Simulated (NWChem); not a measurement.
System: pyrazole (C$_{3}$H$_{4}$N$_{2}$); SMILES c1[nH]ncc1

Input file for NWChem:

```
start job
memory heap 200 mb stack 900 mb global 1100 mb
geometry units angstroms noautosym nocenter noautoz
  C      0.034502     1.198460     0.000000
  C      1.123816     0.296436     0.000000
  N      0.722988    -0.974574     0.000000
  N     -0.624432    -0.890630     0.000000
  C     -1.084692     0.388163     0.000000
  H      0.060360     2.278291     0.000000
  H      2.182790     0.519742     0.000000
  H     -1.163677    -1.743201     0.000000
  H     -2.141540     0.614244     0.000000
end
basis spherical
  C library pcsseg-1
  N library pcsseg-1
  H library pcsseg-1
end
dft
  xc kt2
  iterations 150
end
property
  shielding
  efieldgrad
end
task dft property
```

The geometry was optimised at B3LYP/6-31G* (spherical d).

GIAO values for the isolated, static molecule; σ is the absolute isotropic shielding, δ = σ(reference) − σ with the isolated reference molecule computed at the same levels (13C: tetramethylsilane, 1H: tetramethylsilane, 15N: ammonia).

Atoms are numbered as in the input.

Task: Predict the main results of this run. (KT2/pcSseg-1, GIAO.) Quantities: δ C1 (ppm); δ C2 (ppm); δ N3 (ppm); δ N4 (ppm); δ C5 (ppm); δ H8 (ppm); δ H9 (ppm).

Result: 
```json
{
 "δ C1 (ppm)": "100.9",
 "δ C2 (ppm)": "133.6",
 "δ N3 (ppm)": "325.4",
 "δ N4 (ppm)": "215.5",
 "δ C5 (ppm)": "120.6",
 "δ H8 (ppm)": "9.14",
 "δ H9 (ppm)": "7.31"
}
```
